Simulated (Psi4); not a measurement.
**GeSe (Germanium monoselenide) at r2SCAN/aug-cc-pVTZ**

What is the energy change on altering one bond length of GeSe (Germanium monoselenide) at r2SCAN/aug-cc-pVTZ? 

The results are computed with Psi4 1.11.

1 further run of the same task is left out (set aside as unsound or not needed).

## (1) Starting point

The species is GeSe (2 atoms), meant as a singlet with charge 0. SMILES: `[Ge-]#[Se+]`. Geometry: the measured bond length.

Bond lengths: Ge1–Se2 2.135 Å.

## (2) A single-point energy at r2SCAN/aug-cc-pVTZ

job.json reads:

```json
{
  "schema_name": "qcschema_input",
  "schema_version": 1,
  "molecule": {
    "schema_name": "qcschema_molecule",
    "schema_version": 2,
    "symbols": ["Ge", "Se"],
    "geometry": [0.0, 0.0, 0.0, 0.0, 0.0, 4.03386419],
    "molecular_charge": 0,
    "molecular_multiplicity": 1,
    "fix_symmetry": "c1",
    "fix_com": true,
    "fix_orientation": true
  },
  "driver": "energy",
  "model": {
    "method": "r2scan",
    "basis": "aug-cc-pVTZ"
  },
  "keywords": {
    "puream": true,
    "e_convergence": 1e-09,
    "d_convergence": 1e-08,
    "scf_type": "pk",
    "dft_radial_points": 99,
    "dft_spherical_points": 590,
    "scf_properties": ["QUADRUPOLE", "DIPOLE", "WIBERG_LOWDIN_INDICES"]
  }
}
```

Command:

```console
psi4 --qcschema job.json -n 1 --memory 1600MB
```

stdout:

```text
[...]
  Running in c1 symmetry.
[...]
  Nuclear repulsion =  269.716566734488879
[...]
  Multiplicity = 1
[...]
  Nalpha       = 33
  Nbeta        = 33
[...]
    Number of basis functions: 118
[...]
   @RKS iter   1: -4477.11425780658828   -4.11129e+00   2.20568e-02 DIIS/ADIIS
[...]
   @RKS iter  12: -4478.65517499485941   -3.63798e-11   7.95965e-09 DIIS
[...]
    Orbital Energies [Eh]
    ---------------------
    Doubly Occupied:
       1A   -453.279177     2A   -398.197531     3A    -57.881063
       4A    -51.899321     5A    -51.899321     6A    -51.898919
       7A    -49.635419     8A    -44.125471     9A    -44.125471
      10A    -44.123007    11A     -7.751252    12A     -6.190517
      13A     -5.668350    14A     -5.668350    15A     -5.667774
      16A     -4.343318    17A     -4.343318    18A     -4.335010
      19A     -2.007909    20A     -2.007239    21A     -2.007238
      22A     -2.007144    23A     -2.007144    24A     -1.155971
      25A     -1.155971    26A     -1.151110    27A     -1.150313
      28A     -1.150313    29A     -0.653513    30A     -0.432682
      31A     -0.255326    32A     -0.254928    33A     -0.254928
[...]
  @RKS Final Energy: -4478.65517499485941
   => Energetics <=
    Nuclear Repulsion Energy =            269.7165667344888789
    One-Electron Energy =               -6776.8461925202664133
    Two-Electron Energy =                2194.6317463000796124
    DFT Exchange-Correlation Energy =    -166.1572955091611732
    Empirical Dispersion Energy =           0.0000000000000000
    VV10 Nonlocal Energy =                  0.0000000000000000
    Total Energy =                      -4478.6551749948594079
[...]
 Multipole Moments:
 ------------------------------------------------------------------------------------
     Multipole            Electronic (a.u.)      Nuclear  (a.u.)        Total (a.u.)
 ------------------------------------------------------------------------------------
 L = 1.  Multiply by 2.5417464519 to convert [e a0] to [Debye]
 Dipole X            :         -0.0000000            0.0000000           -0.0000000
 Dipole Y            :          0.0000000            0.0000000            0.0000000
 Dipole Z            :       -137.8053911          137.1513825           -0.6540086
 Magnitude           :                                                    0.6540086
 L = 2.  Multiply by 1.3450342976 to convert [e a0^2] to [Debye ang]
 Quadrupole XX       :        -25.9204628            0.0000000          -25.9204628
 Quadrupole XY       :         -0.0000000            0.0000000           -0.0000000
[...]
```

The result, in JSON:

```text
{
 "driver": "energy",
 "model": {
  "method": "r2scan",
  "basis": "aug-cc-pVTZ"
 },
 "success": true,
 "return_result": -4478.655174994859,
 "properties": {
  "calcinfo_nbasis": 118,
  "calcinfo_nmo": 118,
  "calcinfo_nalpha": 33,
  "calcinfo_nbeta": 33,
  "calcinfo_natom": 2,
  "nuclear_repulsion_energy": 269.7165667344889,
  "return_energy": -4478.655174994859,
  "scf_one_electron_energy": -6776.846192520266,
  "scf_two_electron_energy": 2194.6317463000796,
  "scf_xc_energy": -166.15729550916117,
  "scf_dipole_moment": [-1.6149606257274658e-10, 7.331762386996171e-11, -0.654008644103925],
  "scf_total_energy": -4478.655174994859,
  "scf_iterations": 12
 }
}
```

Wall time 42 s (1 thread of AMD EPYC 9B45 (Zen 5), shared host); peak memory 1.5 GiB.

## (3) The distorted shape: energy and gradient at r2SCAN/aug-cc-pVTZ

gese.inp reads:

```
memory 1600 mb

molecule {
  0 1
  Ge     0.000000     0.000000    -0.320171
  Se     0.000000     0.000000     2.134629
  symmetry c1
  no_reorient
  no_com
}

set puream true
set e_convergence 1e-09
set d_convergence 1e-08
set scf_type pk
set dft_radial_points 99
set dft_spherical_points 590

gradient('r2scan/aug-cc-pVTZ')
print_variables()
```

Command:

```console
psi4 gese.inp gese.out -n 1
```

gese.out:

```text
[...]
  Running in c1 symmetry.
[...]
  Nuclear repulsion =  234.538375920221597
[...]
  Multiplicity = 1
[...]
  Nalpha       = 33
  Nbeta        = 33
[...]
    Number of basis functions: 118
[...]
   @RKS iter   1: -4477.12950396156066   -4.43045e+00   2.17199e-02 DIIS/ADIIS
[...]
   @RKS iter  15: -4478.62745780243586   -4.54747e-12   2.21137e-09 DIIS
[...]
    Orbital Energies [Eh]
    ---------------------
    Doubly Occupied:
       1A   -453.277222     2A   -398.222401     3A    -57.877382
       4A    -51.895882     5A    -51.895597     6A    -51.895597
       7A    -49.658361     8A    -44.148442     9A    -44.148442
      10A    -44.146492    11A     -7.745935    12A     -6.212044
      13A     -5.663340    14A     -5.662464    15A     -5.662464
      16A     -4.364628    17A     -4.364628    18A     -4.356726
      19A     -2.002135    20A     -2.001631    21A     -2.001631
      22A     -2.000911    23A     -2.000911    24A     -1.176876
      25A     -1.176876    26A     -1.170872    27A     -1.170872
      28A     -1.169601    29A     -0.616403    30A     -0.448511
      31A     -0.255452    32A     -0.231765    33A     -0.231765
[...]
  @RKS Final Energy: -4478.62745780243586
   => Energetics <=
    Nuclear Repulsion Energy =            234.5383759202215970
    One-Electron Energy =               -6706.1571609197180805
    Two-Electron Energy =                2159.0506840488155831
    DFT Exchange-Correlation Energy =    -166.0593568517547567
    Empirical Dispersion Energy =           0.0000000000000000
    VV10 Nonlocal Energy =                  0.0000000000000000
    Total Energy =                      -4478.6274578024358561
[...]
 Multipole Moments:
 ------------------------------------------------------------------------------------
     Multipole            Electronic (a.u.)      Nuclear  (a.u.)        Total (a.u.)
 ------------------------------------------------------------------------------------
 L = 1.  Multiply by 2.5417464519 to convert [e a0] to [Debye]
 Dipole X            :         -0.0000000            0.0000000           -0.0000000
 Dipole Y            :          0.0000000            0.0000000            0.0000000
 Dipole Z            :       -118.9338249          117.7902463           -1.1435786
 Magnitude           :                                                    1.1435786
[...]
  -Total Gradient:
     Atom            X                  Y                   Z
    ------   -----------------  -----------------  -----------------
       1       -0.000000000001    -0.000000000000    -0.076169245218
       2       -0.000000000004    -0.000000000001     0.076479008907
[...]
```

Wall time 3.3 min (1 thread of AMD EPYC 9B45 (Zen 5), shared host); peak memory 1.5 GiB.

## (4) Summary of results

Level: r2SCAN/aug-cc-pVTZ.

| quantity | value |
| --- | --- |
| first shape: total energy | -4478.65517 Eh |
| first shape: dipole moment | 1.66 D |
| first shape: HOMO energy | -6.94 eV |
| first shape: LUMO energy | -3.14 eV |
| first shape: HOMO–LUMO gap | 3.79 eV |
| distorted shape: total energy | -4478.62746 Eh |
| distorted shape: dipole moment | 2.91 D |
| distorted shape: HOMO energy | -6.31 eV |
| distorted shape: LUMO energy | -3.79 eV |
| distorted shape: HOMO–LUMO gap | 2.52 eV |
| distorted shape: largest force on an atom | 3.933 eV/Å |
| energy change with the Ge1–Se2 bond stretched from 2.135 to 2.455 Å | 0.754 eV |

In words: With the Ge1–Se2 bond stretched from 2.135 to 2.455 Å the energy rises by 0.75 eV (72.8 kJ/mol). The first shape isn't relaxed at this level, so the change isn't measured from a minimum.
